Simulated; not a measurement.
Debugging a rigid scan of one bond length of C2H2AlF, SMILES FC#[C][AlH2] (unnamed code's Python interface).

`c2h2alf.py`
```python
# -*- coding: utf-8 -*-
'''Stretching a bond of C2H2AlF, the rest held rigid.'''

import warnings

import dft as az
import numpy as np

GEOMETRY = '''
F     4.64828    3.25595    1.83112
C     2.62234    1.90765    1.04160
C     0.82410    0.62455    0.32465
Al   -1.78123   -1.43787   -0.77100
H    -2.16314   -2.23722   -3.70627
H    -4.07079   -2.23419    1.19259
'''


def main():
    warnings.simplefilter('ignore', az.DeckWarning)

    mol = az.Crystal.molecule()
    for line in GEOMETRY.strip().splitlines():
        symbol, *xyz = line.split()
        mol = mol.atom(symbol, [float(v) for v in xyz])

    symbols = [site.symbol for site in mol.cartesian_sites]
    start = np.array([site.position_ang for site in mol.cartesian_sites])
    axis = (start[0] - start[1]) / np.linalg.norm(start[0] - start[1])
    moving = [0]
    lengths, energies = [1.191, 1.246, 1.3, 1.354, 1.408, 1.462, 1.516, 1.598], []
    for length in lengths:
        xyz = start.copy()
        xyz[moving] += (length - np.linalg.norm(start[0] - start[1])) * axis
        point = az.Crystal.molecule()
        for symbol, place in zip(symbols, xyz):
            point = point.atom(symbol, place.tolist())
        model = (
            point.calculation()
            .basis(gaussian='cc-pVDZ')
            .functional('HF')
        )
        rep = model.run(threads=1, backend='cpu').report
        energies.append(rep['free_energy_ev'])
        print(f'r = {length:6.3f} A  E = {energies[-1]:.5f} eV  <S^2> = {abs(rep["mean_field"]["state"]["spin_squared"]):.3f}')

    # quartic fit about the minimum
    fit = np.polynomial.Polynomial.fit(lengths, np.array(energies) - min(energies), 4).convert()
    roots = [r.real for r in fit.deriv().roots() if abs(r.imag) < 1e-9 and fit.deriv(2)(r.real) > 0]
    r_e = min(roots, key=lambda r: abs(r - lengths[int(np.argmin(energies))]))
    print(f'minimum of the fit at {r_e:.4f} A, force constant {fit.deriv(2)(r_e):.2f} eV/A^2')


if __name__ == '__main__':
    main()
```

`python c2h2alf.py` gives:
```text
r =  1.191 A  E = -11359.12712 eV  <S^2> = 0.000
r =  1.246 A  E = -11359.07692 eV  <S^2> = 0.000
r =  1.300 A  E = -11358.89756 eV  <S^2> = 0.000
r =  1.354 A  E = -11358.63355 eV  <S^2> = 0.000
r =  1.408 A  E = -11358.31621 eV  <S^2> = 0.000
r =  1.462 A  E = -11357.96791 eV  <S^2> = 0.000
r =  1.516 A  E = -11357.60467 eV  <S^2> = 0.000
r =  1.598 A  E = -11357.05031 eV  <S^2> = 0.000
minimum of the fit at 1.2003 A, force constant 56.33 eV/A^2
```

No error stopped it. What is wrong with the input all the same?

The fault: lengths in bohr are read as angstrom. The correction:

```diff
--- before
+++ after
@@ -9,8 +9,8 @@
 GEOMETRY = '''
-F     4.64828    3.25595    1.83112
-C     2.62234    1.90765    1.04160
-C     0.82410    0.62455    0.32465
-Al   -1.78123   -1.43787   -0.77100
-H    -2.16314   -2.23722   -3.70627
-H    -4.07079   -2.23419    1.19259
+F     2.45980    1.72300    0.96900
+C     1.38770    1.00950    0.55120
+C     0.43610    0.33050    0.17180
+Al   -0.94260   -0.76090   -0.40800
+H    -1.14470   -1.18390   -1.96130
+H    -2.15420   -1.18230    0.63110
 '''
```

After the fix:

Running `python c2h2alf.py` prints:
```text
r =  1.191 A  E = -11378.68390 eV  <S^2> = 0.000
r =  1.246 A  E = -11378.85118 eV  <S^2> = 0.000
r =  1.300 A  E = -11378.81591 eV  <S^2> = 0.000
r =  1.354 A  E = -11378.63981 eV  <S^2> = 0.000
r =  1.408 A  E = -11378.36427 eV  <S^2> = 0.000
r =  1.462 A  E = -11378.01973 eV  <S^2> = 0.000
r =  1.516 A  E = -11377.62871 eV  <S^2> = 0.000
r =  1.598 A  E = -11376.98230 eV  <S^2> = 0.000
minimum of the fit at 1.2618 A, force constant 60.81 eV/A^2
```

Total energies depend on the basis set; only differences at equal settings carry meaning. The rest of the molecule is held rigid at a force-field or estimated start geometry, and the basis set is modest; single-reference methods fail as a bond breaks. Hartree-Fock leaves correlation out, so bond, atomisation and ionisation energies come out well too low. The orbitals are restricted, so S² is zero by construction. Toward dissociation an unrestricted state can lie under the restricted one, by tenths of an eV for polar bonds under a functional and by 1 to 2 eV or more for others. Run time: 3.5 s on 1 thread of Arm Neoverse V2, with other jobs on the host, peak memory 0.17 GiB.
